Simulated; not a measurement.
**Be3OsC2: one candidate of a structure search**

Aim: relax a trial structure of Be3OsC2 and see where it ends.

Program: an electronic-structure code. Level of theory: DFT PBE, scalar-relativistic, plane waves, PAW. These are calculated values, not measurements.

## 1. The starting structure

Symmetry: P6/mmm, No. 191, hexagonal system. Conventional cell: a = 3.425 Å, b = 3.425 Å, c = 6.225 Å, α = 90.00°, β = 90.00°, γ = 120.00°. Be (site symmetry -6m2) is surrounded by 6 Be at 1.98 Å. Be (site symmetry 6/mmm) has 2 C at 1.80 Å and 6 Be at 1.98 Å as nearest neighbours. Os (site symmetry 6/mmm) is surrounded by 2 C at 1.32 Å. C (site symmetry 6mm) is surrounded by 1 Os at 1.32 Å and 1 Be at 1.80 Å.

Coordinates:

```xyz
6
Lattice="3.4248 0.0000 0.0000 -1.7124 2.9659 0.0000 0.0000 0.0000 6.2247" Properties=species:S:1:pos:R:3 pbc="T T T"
Be    0.0000    1.9773    0.0000
Be    1.7124    0.9886    0.0000
Be    0.0000    0.0000    0.0000
Os    0.0000    0.0000    3.1123
C     0.0000    0.0000    4.4278
C     0.0000    0.0000    1.7969
```

A structure generator made this guess: random cell by space group and Wyckoff sites (P6/mmm, No. 191). Its size is a rough estimate.

## 2. A first look at the guess

Contents of input.yaml:

```yaml
crystal:
  lattice:
    - [3.42476851, 0.0, 0.0]
    - [-1.71238425, 2.96593653, 0.0]
    - [0.0, 0.0, 6.22468629]
  atoms:
    - { symbol: Be, position: [0.33333333, 0.66666667, 0.0] }
    - { symbol: Be, position: [0.66666667, 0.33333333, 0.0] }
    - { symbol: Be, position: [0.0, 0.0, 0.0] }
    - { symbol: Os, position: [0.0, 0.0, 0.5] }
    - { symbol: C, position: [0.0, 0.0, 0.71132289] }
    - { symbol: C, position: [0.0, 0.0, 0.28867711] }
basis:
  ecutwfc: 420
kpoints:
  mp_grid: { grid: [6, 6, 4] }
hamiltonian:
  xc: pbe
scf:
  occupations: { method: gaussian, width: 0.1 }
  lower_state_search: "off"
output:
  forces: true
  stress: true
  eigenvalues: true
```

Started as:

```bash
$ dft run input.yaml --threads 1 --pin off --max-ram 2560MiB --backend cpu --events-out ev --progress --plain --runs-dir out
```

The log of the run, shortened:

```text
[...]
SCF converged after 11 iterations
Free energy (F): -12133.316357 eV
[...]
E sigma→0 (E₀):  -12133.306236 eV
Entropy (-TS):   -0.020243 eV (-3.374 meV/atom)
Fermi energy:    9.263320 eV
[...]
--- Forces (eV/Å), atoms counted from 1 ---
  atom   1  Be     0.00000000    -0.00000000     0.00000000
  atom   2  Be     0.00000000     0.00000000    -0.00000000
  atom   3  Be     0.00000000     0.00000000     0.00000000
  atom   4  Os    -0.00000000    -0.00000000     0.00000000
  atom   5  C      0.00000000    -0.00000000    52.02567322
  atom   6  C     -0.00000000    -0.00000000   -52.02567322
[...]
--- Stress (GPa, compression-positive) ---
       13.122567      -0.000000       0.000000
       -0.000000      13.122567      -0.000000
        0.000000      -0.000000     360.021648
  P = ⅓ Tr σ = 128.7556 GPa (1287.556 kbar)
--- Band table (eV; the first three rows and the last of 21) ---
  k-point 0: bands = ["-77.7158", "-41.7800", "-36.1155", "-36.1155", "-5.3473", "-0.3930", "-0.0271", "1.0447", "1.0447", "4.4661", "7.9157", "7.9157", "8.1175", "8.1175", "10.0912", "11.6141", "11.6141", "12.1650", "13.0245", "13.0245", "13.8520"]
[...]
```

It took 4.3 s on 1 thread of Arm Neoverse N1, shared host; peak memory 0.33 GiB.

The probe gives pressure 128.8 GPa, largest force 52.03 eV/Å, gap on this mesh none (metal). A cheap, loose relaxation comes first.

## 3. Rough relaxation on the coarse mesh

input.yaml: that of step 2 with these lines changed.

```diff
@@ -25 +25,6 @@
   eigenvalues: true
+relax:
+  adjacent_minimum: "off"
+  f_tol: 0.04
+  max_steps: 70
+  cell: { stress_tol: 0.4 }
```

Started as:

```bash
$ dft run input.yaml --threads 1 --pin off --max-ram 2560MiB --backend cpu --events-out ev --progress --plain --runs-dir out
```

The log of the run:

```text
Warning: RAYON_NUM_THREADS=1 ignored (pool sized by the plan → 1); use --threads N
Engine: dft, aarch64-unknown-linux-gnu
Pseudopotentials: kind: paw
Pseudopotential: Be, paw, valence charge 2, recommended cutoff 420 eV (normal), Be.paw
Pseudopotential: Os, paw, valence charge 16, recommended cutoff 420 eV (normal), Os.paw
Pseudopotential: C, paw, valence charge 4, recommended cutoff 420 eV (normal), C.paw
Functional definition: PBE
  parameter kappa = 0.804
  parameter beta = 0.06672455060314922
  exchange = pbe_x(kappa = kappa, mu = beta*pi^2/3)
  correlation = pbe_c(beta = beta)
Crystal: 6 atoms, lattice volume = 63.228 Å³
Basis set: ecut = 420 eV, 1221 PW (Γ), exchange–correlation on 48×48×90 points (8 copies of the dense FFT grid, shifted against one another)
Bands: 21, of which v1, the nominal top of the filled ones, is band 15 counted from 1 (14 counted from 0)
Symmetry: 24 space group operations
Space group: P6/mmm (ITA 191), of the structure as read, at distance tolerance 4.0e-5 Å
k-points: 21 of 144
Non-local potential: Be, projectors of the file, l = 0: 2, l = 1: 2, l = 2: 1
Non-local potential: Os, projectors of the file, l = 0: 3, l = 1: 2, l = 2: 2, l = 3: 1
Non-local potential: C, projectors of the file, l = 0: 2, l = 1: 2, l = 2: 1
PAW form: soft (Blöchl's): semilocal exchange-correlation on the pseudo side does not see the compensation charge
PAW one-centre angular grid: Be, 110 points (default); XC on 64 Gauss nodes
PAW one-centre angular grid: Os, 590 points (default); XC on 64 Gauss nodes
PAW one-centre angular grid: C, 110 points (default); XC on 64 Gauss nodes
Initial density: superposition of atomic densities (neutral atoms: chi_scale 0, normalization atom), corrected by the library's trained network
Initial wavefunctions: pseudopotential atomic-orbital guess
Functional: x = pbe(κ = 0.804, μ = 0.2195149727645171), c = pbe(β = 0.06672455060314922)
SCF iter   1: F=—  HF=-12134.702596 eV  |F-HF|=—  |Δ(HF+E_count)|=         —  Δρ=7.71e-2  dr2=9.70e0  ethr=1.77e-3  ⟨swp⟩=6.2  Hψ=2350  notcnv=0
preconditioner: auto → Resta (q_TF=auto, 2.409 Å⁻¹)  ε∞=6.1  [insulator: Δε(μ)=0.172 eV  Ē_g=9.737 eV  σ=0.100 eV  W_gap=0.77  n_scr=22 (ndim 8)  ℏωp=21.9 eV  f_vac=0.000  D(μ)=1.40/eV (n_scr^D=2)  ε∞_Penn≈6.1]
SCF iter   2: F=—  HF=-12133.814978 eV  |F-HF|=—  |Δ(HF+E_count)|=   8.88e-1  Δρ=5.48e-2  dr2=5.42e0  ethr=1.77e-3  ⟨swp⟩=2.9  Hψ=1056  notcnv=0  defer=31
preconditioner: auto → Kerker (q_TF=auto, 2.409 Å⁻¹)  [metal: Δε(μ)=0.025 eV  Ē_g=9.305 eV  σ=0.100 eV  W_gap=0.14  n_scr=22 (ndim 8)  ℏωp=21.9 eV  f_vac=0.000  D(μ)=2.42/eV (n_scr^D=22)]
SCF iter   3: F=—  HF=-12133.391129 eV  |F-HF|=—  |Δ(HF+E_count)|=   4.24e-1  Δρ=2.10e-2  dr2=2.69e-1  ethr=1.77e-3  ⟨swp⟩=2.5  Hψ=852  notcnv=0  defer=26
SCF iter   4: F=—  HF=-12133.371616 eV  |F-HF|=—  |Δ(HF+E_count)|=   1.95e-2  Δρ=2.15e-2  dr2=7.18e-1  ethr=8.98e-4  ⟨swp⟩=2.3  Hψ=781  notcnv=0  defer=27  recentre
SCF iter   5: F=—  HF=-12133.330040 eV  |F-HF|=—  |Δ(HF+E_count)|=   4.16e-2  Δρ=8.60e-3  dr2=4.30e-2  ethr=8.98e-4  ⟨swp⟩=1.4  Hψ=621  notcnv=0  defer=25
SCF iter   6: F=—  HF=-12133.317706 eV  |F-HF|=—  |Δ(HF+E_count)|=   1.23e-2  Δρ=2.66e-3  dr2=8.02e-3  ethr=1.43e-4  ⟨swp⟩=2.2  Hψ=701  notcnv=0  defer=24
SCF iter   7: F=—  HF=-12133.316560 eV  |F-HF|=—  |Δ(HF+E_count)|=   1.15e-3  Δρ=5.04e-4  dr2=2.26e-4  ethr=2.67e-5  ⟨swp⟩=2.4  Hψ=565  notcnv=0  defer=24
SCF iter   8: F=—  HF=-12133.316527 eV  |F-HF|=—  |Δ(HF+E_count)|=   3.38e-5  Δρ=3.78e-4  dr2=2.97e-4  ethr=7.52e-7  ⟨swp⟩=2.4  Hψ=668  notcnv=0  defer=24
SCF iter   9: F=—  HF=-12133.316508 eV  |F-HF|=—  |Δ(HF+E_count)|=   1.90e-5  Δρ=1.10e-4  dr2=2.75e-5  ethr=7.52e-7  ⟨swp⟩=1.0  Hψ=413  notcnv=0  defer=24
SCF iter  10: F=—  HF=-12133.316357 eV  |F-HF|=—  |Δ(HF+E_count)|=   1.50e-4  Δρ=1.45e-5  dr2=3.90e-7  ethr=9.16e-8  ⟨swp⟩=1.0  Hψ=418  notcnv=0  defer=24
SCF iter  11: F=-12133.316357 eV  HF=-12133.316357 eV  |F-HF|=4.33e-9  |Δ(HF+E_count)|=   2.32e-9  Δρ=2.56e-6  dr2=6.54e-9  ethr=3.33e-10  ⟨swp⟩=8.5  Hψ=1802  notcnv=0
SCF 1 converged in 11 iterations: F = -12133.316357 eV  dr2 = 6.54e-9
relax step   1: F+E_penalty+E_count = -12133.31635726 eV  Δ(F+E_penalty+E_count) = +0.000e0 eV  max|allowed force component| = 5.203e1 eV/Å  Δτ_max = 0.0000 Å  P = +128.756 GPa  Ω = 63.228 Å³  (11 SCF iters, dr2 threshold 1.00e-7 eV, accepted)
Crystal: 6 atoms, lattice volume = 67.223 Å³
Basis set: ecut = 420 eV, 1305 PW (Γ), exchange–correlation on 48×48×90 points (8 copies of the dense FFT grid, shifted against one another)
Initial density: handed on by an earlier stage of this run
Initial wavefunctions: those handed on with the density
SCF iter   1: F=—  HF=-12149.093278 eV  |F-HF|=—  |Δ(HF+E_count)|=         —  Δρ=4.46e-2  dr2=1.33e0  ethr=3.10e-3  ⟨swp⟩=7.4  Hψ=2361  notcnv=0
preconditioner: auto → Kerker (q_TF=auto, 2.385 Å⁻¹)  [metal: Δε(μ)=0.097 eV  Ē_g=8.065 eV  σ=0.100 eV  W_gap=0.50  n_scr=22 (ndim 8)  ℏωp=21.2 eV  f_vac=0.000  D(μ)=2.97/eV (n_scr^D=22)]
SCF iter   2: F=—  HF=-12148.876073 eV  |F-HF|=—  |Δ(HF+E_count)|=   2.17e-1  Δρ=2.55e-2  dr2=4.67e-1  ethr=3.10e-3  ⟨swp⟩=1.8  Hψ=659  notcnv=0  defer=8
SCF iter   3: F=—  HF=-12148.745981 eV  |F-HF|=—  |Δ(HF+E_count)|=   1.30e-1  Δρ=5.26e-3  dr2=2.77e-2  ethr=1.56e-3  ⟨swp⟩=2.4  Hψ=713  notcnv=0  defer=16
SCF iter   4: F=—  HF=-12148.743915 eV  |F-HF|=—  |Δ(HF+E_count)|=   2.07e-3  Δρ=1.57e-3  dr2=2.18e-3  ethr=9.23e-5  ⟨swp⟩=2.4  Hψ=741  notcnv=0  defer=19
SCF iter   5: F=—  HF=-12148.744430 eV  |F-HF|=—  |Δ(HF+E_count)|=   5.15e-4  Δρ=7.30e-4  dr2=4.80e-4  ethr=7.25e-6  ⟨swp⟩=2.7  Hψ=643  notcnv=0  defer=19
SCF iter   6: F=—  HF=-12148.744564 eV  |F-HF|=—  |Δ(HF+E_count)|=   1.34e-4  Δρ=1.37e-4  dr2=1.07e-5  ethr=1.60e-6  ⟨swp⟩=2.6  Hψ=606  notcnv=0  defer=19
SCF iter   7: F=—  HF=-12148.744574 eV  |F-HF|=—  |Δ(HF+E_count)|=   1.02e-5  Δρ=3.08e-5  dr2=1.25e-6  ethr=3.56e-8  ⟨swp⟩=2.0  Hψ=622  notcnv=0  defer=19
SCF iter   8: F=-12148.744575 eV  HF=-12148.744575 eV  |F-HF|=1.07e-8  |Δ(HF+E_count)|=   3.75e-7  Δρ=5.98e-6  dr2=4.56e-8  ethr=2.00e-9  ⟨swp⟩=8.0  Hψ=1822  notcnv=0
SCF 2 converged in 8 iterations: F = -12148.744575 eV  dr2 = 4.56e-8
relax step   2: F+E_penalty+E_count = -12148.74457455 eV  Δ(F+E_penalty+E_count) = -1.543e1 eV  max|allowed force component| = 2.013e1 eV/Å  Δτ_max = 0.1614 Å  P = +52.975 GPa  Ω = 67.223 Å³  energy of the carried Pulay correction = -6.833e-3 eV  (8 SCF iters, dr2 threshold 6.00e-7 eV, accepted)
Crystal: 6 atoms, lattice volume = 69.452 Å³
Basis set: ecut = 420 eV, 1355 PW (Γ), exchange–correlation on 48×48×90 points (8 copies of the dense FFT grid, shifted against one another)
iter 1 solved again at ethr=1.11e-3 eV; its pass at ethr=3.10e-3 eV (dr2=3.32e-1 eV) is discarded
SCF iter   1: F=—  HF=-12153.705181 eV  |F-HF|=—  |Δ(HF+E_count)|=         —  Δρ=1.99e-2  dr2=3.38e-1  ethr=1.11e-3  ⟨swp⟩=1.0  Hψ=2804  notcnv=0
preconditioner: auto → Kerker (q_TF=auto, 2.372 Å⁻¹)  [metal: Δε(μ)=0.089 eV  Ē_g=7.462 eV  σ=0.100 eV  W_gap=0.43  n_scr=22 (ndim 8)  ℏωp=20.9 eV  f_vac=0.000  D(μ)=2.41/eV (n_scr^D=22)]
SCF iter   2: F=—  HF=-12153.672749 eV  |F-HF|=—  |Δ(HF+E_count)|=   3.24e-2  Δρ=1.15e-2  dr2=1.38e-1  ethr=1.11e-3  ⟨swp⟩=1.0  Hψ=441  notcnv=0
preconditioner: auto → Resta (q_TF=auto, 2.372 Å⁻¹)  ε∞=8.8  [insulator: Δε(μ)=0.110 eV  Ē_g=7.460 eV  σ=0.100 eV  W_gap=0.53  n_scr=22 (ndim 8)  ℏωp=20.9 eV  f_vac=0.000  D(μ)=2.42/eV (n_scr^D=22)  ε∞_Penn≈8.8]
SCF iter   3: F=—  HF=-12153.645988 eV  |F-HF|=—  |Δ(HF+E_count)|=   2.68e-2  Δρ=1.74e-3  dr2=2.42e-3  ethr=4.61e-4  ⟨swp⟩=2.6  Hψ=693  notcnv=0
SCF iter   4: F=—  HF=-12153.646201 eV  |F-HF|=—  |Δ(HF+E_count)|=   2.13e-4  Δρ=6.34e-4  dr2=3.97e-4  ethr=8.08e-6  ⟨swp⟩=2.1  Hψ=710  notcnv=0
SCF iter   5: F=—  HF=-12153.646571 eV  |F-HF|=—  |Δ(HF+E_count)|=   3.71e-4  Δρ=1.64e-4  dr2=4.62e-5  ethr=1.32e-6  ⟨swp⟩=2.2  Hψ=611  notcnv=0
SCF iter   6: F=—  HF=-12153.646580 eV  |F-HF|=—  |Δ(HF+E_count)|=   8.62e-6  Δρ=5.35e-5  dr2=1.80e-6  ethr=1.54e-7  ⟨swp⟩=2.2  Hψ=587  notcnv=0
SCF iter   7: F=-12153.646580 eV  HF=-12153.646580 eV  |F-HF|=2.84e-8  |Δ(HF+E_count)|=   1.41e-7  Δρ=1.02e-5  dr2=8.08e-8  ethr=2.00e-9  ⟨swp⟩=6.3  Hψ=1806  notcnv=0
the search or the solves at the SCF's close seem to have found levels that the self-consistency loop had missed (the run counts 1). By its estimate they hold under 1e-12 electrons; where the run keeps them, the occupations were computed again with them
SCF 3 converged in 7 iterations: F = -12153.646580 eV  dr2 = 8.08e-8
relax step   3: F+E_penalty+E_count = -12153.64658015 eV  Δ(F+E_penalty+E_count) = -4.902e0 eV  max|allowed force component| = 8.011e0 eV/Å  Δτ_max = 0.0933 Å  P = +18.648 GPa  Ω = 69.452 Å³  energy of the carried Pulay correction = -1.047e-2 eV  (7 SCF iters, dr2 threshold 6.00e-7 eV, accepted)
[... 10 lines left out ...]
relax step   4: F+E_penalty+E_count = -12154.75444249 eV  Δ(F+E_penalty+E_count) = -1.108e0 eV  max|allowed force component| = 1.771e0 eV/Å  Δτ_max = 0.0875 Å  P = +4.866 GPa  Ω = 69.338 Å³  energy of the carried Pulay correction = -1.028e-2 eV  (6 SCF iters, dr2 threshold 6.00e-7 eV, accepted)
[... 11 lines left out ...]
relax step   5: F+E_penalty+E_count = -12154.84524436 eV  Δ(F+E_penalty+E_count) = -9.080e-2 eV  max|allowed force component| = 5.225e-1 eV/Å  Δτ_max = 0.0194 Å  P = +1.155 GPa  Ω = 69.334 Å³  energy of the carried Pulay correction = -1.028e-2 eV  (6 SCF iters, dr2 threshold 6.00e-7 eV, accepted)
[... 12 lines left out ...]
relax step   6: F+E_penalty+E_count = -12154.85259599 eV  Δ(F+E_penalty+E_count) = -7.352e-3 eV  max|allowed force component| = 2.303e-2 eV/Å  Δτ_max = 0.0111 Å  P = +0.238 GPa  Ω = 69.309 Å³  energy of the carried Pulay correction = -1.024e-2 eV  (6 SCF iters, dr2 threshold 6.00e-7 eV, accepted)
[... 12 lines left out ...]
relax step   7: F+E_penalty+E_count = -12154.85281040 eV  Δ(F+E_penalty+E_count) = -2.144e-4 eV  max|allowed force component| = 1.336e-2 eV/Å  Δτ_max = 0.0015 Å  P = -0.058 GPa  Ω = 69.331 Å³  energy of the carried Pulay correction = -1.027e-2 eV  (6 SCF iters, dr2 threshold 6.00e-7 eV, accepted)
[... 12 lines left out ...]
relax step   8: F+E_penalty+E_count = -12154.87524395 eV  Δ(F+E_penalty+E_count) = -2.243e-2 eV  max|allowed force component| = 4.355e-3 eV/Å  Δτ_max = 0.0000 Å  P = +0.242 GPa  Ω = 69.331 Å³  stress off target by 4.88e-1 GPa  SCF on the basis re-selected at this cell (its energy is not comparable with the rows above)  (6 SCF iters)
[... 13 lines left out ...]
relax step   9: F+E_penalty+E_count = -12154.87524272 eV  Δ(F+E_penalty+E_count) = +1.233e-6 eV  max|allowed force component| = 7.544e-4 eV/Å  Δτ_max = 0.0003 Å  P = +0.048 GPa  Ω = 69.435 Å³  energy of the carried Pulay correction = -1.011e-4 eV  (6 SCF iters, dr2 threshold 5.95e-7 eV, accepted)
iter 1 solved again at ethr=2.59e-6 eV; its pass at ethr=3.10e-3 eV (dr2=7.77e-4 eV) is discarded
SCF iter   1: F=—  HF=-12154.875210 eV  |F-HF|=—  |Δ(HF+E_count)|=         —  Δρ=6.16e-6  dr2=1.16e-8  ethr=2.59e-6  ⟨swp⟩=2.5  Hψ=3256  notcnv=0
eigensolver tolerance schedule: the retry pair's looser diagonalisation over-reported the residual by 67179.26 of it (diagonalisation noise at an unbounded share of the residual, at the tolerance the schedule requests for it); recorded, not acted on — ethr = c·dr2/N_el stays at c = 1.0e-1
preconditioner: auto → Resta (q_TF=auto, 2.372 Å⁻¹)  ε∞=9.6  [insulator: Δε(μ)=0.096 eV  Ē_g=7.143 eV  σ=0.100 eV  W_gap=0.50  n_scr=22 (ndim 8)  ℏωp=20.9 eV  f_vac=0.000  D(μ)=1.59/eV (n_scr^D=4)  ε∞_Penn≈9.6]
SCF iter   2: F=—  HF=-12154.875322 eV  |F-HF|=—  |Δ(HF+E_count)|=   1.12e-4  Δρ=2.96e-6  dr2=4.57e-9  ethr=3.85e-11  ⟨swp⟩=3.3  Hψ=1055  notcnv=0
iter 3 did not close the SCF: its close was put off for the readings that it lacked (scf_convergence_deferred on its scf_iter line)
SCF iter   3: F=-12154.875322 eV  HF=-12154.875322 eV  |F-HF|=1.89e-10  |Δ(HF+E_count)|=  3.73e-10  Δρ=2.00e-6  dr2=1.72e-9  ethr=1.52e-11  ⟨swp⟩=1.0  Hψ=443  notcnv=0
iter 4 did not close the SCF: its close was put off for the readings that it lacked (scf_convergence_deferred on its scf_iter line)
SCF iter   4: F=-12154.875322 eV  HF=-12154.875322 eV  |F-HF|=1.27e-11  |Δ(HF+E_count)|=  7.09e-10  Δρ=2.00e-7  dr2=2.44e-11  ethr=5.75e-12  ⟨swp⟩=2.0  Hψ=622  notcnv=0
iter 5 did not close the SCF: its close was put off for the readings that it lacked (scf_convergence_deferred on its scf_iter line)
SCF iter   5: F=-12154.875322 eV  HF=-12154.875322 eV  |F-HF|=1.82e-12  |Δ(HF+E_count)|=  1.46e-11  Δρ=8.84e-8  dr2=5.57e-12  ethr=1.00e-12  ⟨swp⟩=1.0  Hψ=441  notcnv=0
iter 6 did not close the SCF: its close was put off for the readings that it lacked (scf_convergence_deferred on its scf_iter line)
SCF iter   6: F=-12154.875322 eV  HF=-12154.875322 eV  |F-HF|=1.82e-12  |Δ(HF+E_count)|=    0.00e0  Δρ=4.39e-8  dr2=9.91e-13  ethr=1.00e-12  ⟨swp⟩=1.0  Hψ=441  notcnv=0
SCF iter   7: F=-12154.875322 eV  HF=-12154.875322 eV  |F-HF|=3.64e-12  |Δ(HF+E_count)|=  5.46e-12  Δρ=1.52e-8  dr2=1.18e-13  ethr=1.00e-12  ⟨swp⟩=1.0  Hψ=966  notcnv=0
SCF 10 converged in 7 iterations: F = -12154.875322 eV  dr2 = 1.18e-13
relax step  10: F+E_penalty+E_count = -12154.87532175 eV  Δ(F+E_penalty+E_count) = -7.903e-5 eV  max|allowed force component| = 7.536e-4 eV/Å  Δτ_max = 0.0000 Å  P = +0.049 GPa  Ω = 69.435 Å³  stress off target by 5.76e-2 GPa  SCF on the basis re-selected at this cell (its energy is not comparable with the rows above)  (7 SCF iters)
basis re-selected at this cell: Δ(F+E_penalty+E_count) = -7.903e-5 eV, ΔP = +0.000 GPa vs the last step (what re-selecting the basis moved, of the pressure what is left beyond the Pulay correction that the steps carried, after the strain that the cell walked since its last selection, with what the two solves' SCF thresholds leave and, on support functions, any second-order correction that the steps lacked; it is no measure of the basis error at this ecutwfc). This SCF's stress stands 5.76e-2 GPa from its target on what of the cell is left free (relax.cell.stress_tol is 4.00e-1 GPa) and its largest allowed force component is 7.54e-4 eV/Å (relax.f_tol is 4.00e-2 eV/Å): within both
SCF converged after 7 iterations
Free energy (F): -12154.875322 eV
Harris-Foulkes:  -12154.875322 eV  (|F-HF|=3.64e-12)
Internal energy: -12154.867384 eV  (E = F + TS)
E sigma→0 (E₀):  -12154.871353 eV
Entropy (-TS):   -0.007938 eV (-1.323 meV/atom)
Fermi energy:    8.320166 eV
--- Per-component energies (eV) ---
  E_band       = -297.972564
  E_kinetic    = 786.106094
  E_local      = -2223.660592  (includes V_loc(G=0)·N_el)
  E_nonlocal   = 70.117841
  E_hartree    = 874.606724
  E_xc         = -414.672964
  E_vxc        = -455.164636  (∫ρ·V_xc dr)
  E_paw        = -9387.309726  (= ΣΔE_a)
  E_vpaw       = -224.584679  (= ΣTr[D̂ρ^β])
  E_aug_tail   = -0.000046  (compensation charges beyond the density's cutoff)
  E_ewald      = -1860.054714
  E_smearing   = -0.007938  (= −TS)
  E_closure    = 0.000000  (closes the sum)
  Σ components = -12154.875322   (vs F -12154.875322, Δ=0.00e0)
--- Forces (eV/Å), atoms counted from 1 ---
  atom   1  Be     0.00000000    -0.00000000    -0.00000000
  atom   2  Be    -0.00000000     0.00000000     0.00000000
  atom   3  Be     0.00000000    -0.00000000     0.00000000
  atom   4  Os     0.00000000     0.00000000     0.00000000
  atom   5  C      0.00000000    -0.00000000     0.00075359
  atom   6  C     -0.00000000     0.00000000    -0.00075359
  max |Σ_I F_I| component: 7.40e-17 eV/Å
--- Stress (GPa, compression-positive) ---
        0.043964       0.000000       0.000000
        0.000000       0.043964       0.000000
        0.000000       0.000000       0.057580
  P = ⅓ Tr σ = 0.0485 GPa (0.485 kbar)
--- Band table (eV; the first three rows and the last of 21) ---
  k-point 0: bands = ["-77.6089", "-37.3329", "-36.8289", "-36.8289", "-4.4653", "-2.7873", "0.3933", "4.4426", "5.5961", "6.1599", "6.1599", "6.8978", "6.8978", "7.3403", "7.3403", "8.5570", "9.5950", "9.5950", "11.3461", "11.3461", "11.9554"]
  k-point 1: bands = ["-77.6089", "-37.3329", "-36.8289", "-36.8289", "-4.3127", "-3.1674", "1.0700", "4.3888", "4.5862", "5.8565", "5.8565", "7.3426", "7.3426", "7.5645", "7.5645", "9.2740", "9.5893", "9.5893", "10.2764", "10.2764", "12.0549"]
  k-point 2: bands = ["-77.6089", "-37.3329", "-36.8289", "-36.8289", "-3.9967", "-3.6649", "2.1960", "3.1519", "4.4568", "5.6865", "5.6865", "7.3448", "7.3448", "8.7466", "8.7466", "8.8551", "8.8551", "9.5837", "9.5837", "9.7874", "12.1640"]
  k-point 20: bands = ["-77.6064", "-37.3249", "-36.8737", "-36.8737", "-2.4884", "-2.1601", "1.8879", "1.8879", "2.9358", "4.6387", "5.4624", "5.4624", "5.9183", "5.9183", "7.6716", "7.6716", "10.3398", "10.9727", "12.3467", "12.3467", "13.9393"]
--- Relaxed structure (8 steps of the walk, 8 accepted, 2 SCFs on fresh bases) ---
  F+E_penalty+E_count = -12154.87532175 eV   max|allowed force component| = 7.536e-4 eV/Å   (the final SCF, on the basis selected at the relaxed cell)
  cell:  # Å, volume = 69.4348 Å³
    - [3.3803129268106096, -2.849279591333636e-9, 7.240552628396981e-18]
    - [-1.6901564609377564, 2.927436868783556, -3.620276308913064e-18]
    - [1.3160062807057891e-17, -1.1635664073840813e-32, 7.0166983586048355]
  atoms:
    - { symbol: Be, position: [0.3333333333333334, 0.6666666666666667, -1.1330064253487284e-35] }
    - { symbol: Be, position: [0.6666666666666667, 0.33333333333333337, 0.0] }
    - { symbol: Be, position: [-3.5152151025085926e-35, -6.087653303902575e-36, 9.273015376718553e-69] }
    - { symbol: Os, position: [-3.851859888774472e-34, -9.875526384405794e-35, 0.5] }
    - { symbol: C, position: [2.0042496641189705e-18, 1.9507392554762614e-27, 0.7709174465460072] }
    - { symbol: C, position: [-2.004249664118971e-18, -1.9507390085881017e-27, 0.22908255345399298] }
```

Run time: 37 s. Hardware: 1 thread of Arm Neoverse N1, shared host; peak memory 0.34 GiB.

The steps of the relaxation:

```csv
step,energy from step 1 (eV/cell),largest force component (eV/Å),pressure (GPa),volume (Å³)
1,0.0000,52.0257,128.76,63.23
2,-15.4282,20.1303,52.98,67.22
3,-20.3302,8.0114,18.65,69.45
4,-21.4381,1.7708,4.87,69.34
5,-21.5289,0.5225,1.16,69.33
6,-21.5362,0.0230,0.24,69.31
7,-21.5365,0.0134,-0.06,69.33
8,-21.5589,0.0044,0.24,69.33
9,-21.5589,0.0008,0.05,69.43
10,-21.5590,0.0008,0.05,69.43
```

Step 1 is the start. Steps 8, 10 each repeat the geometry before them on a plane-wave basis chosen anew, so the energy can jump there without any move.

|  | before | after | change |
| --- | --- | --- | --- |
| a (Å) | 3.425 | 3.380 | -1.3 % |
| b (Å) | 3.425 | 3.380 | -1.3 % |
| c (Å) | 6.225 | 7.017 | +12.7 % |
| volume (Å³/atom) | 10.54 | 11.57 | +9.8 % |
| shortest distance (Å) | 1.315 | 1.607 | +22.2 % |
| space group (0.01 Å) | P6/mmm | P6/mmm | same |

Forces and stress were held to the start's 24 operations: a distortion of lower symmetry was not tested.

[end of part 1 of 2]
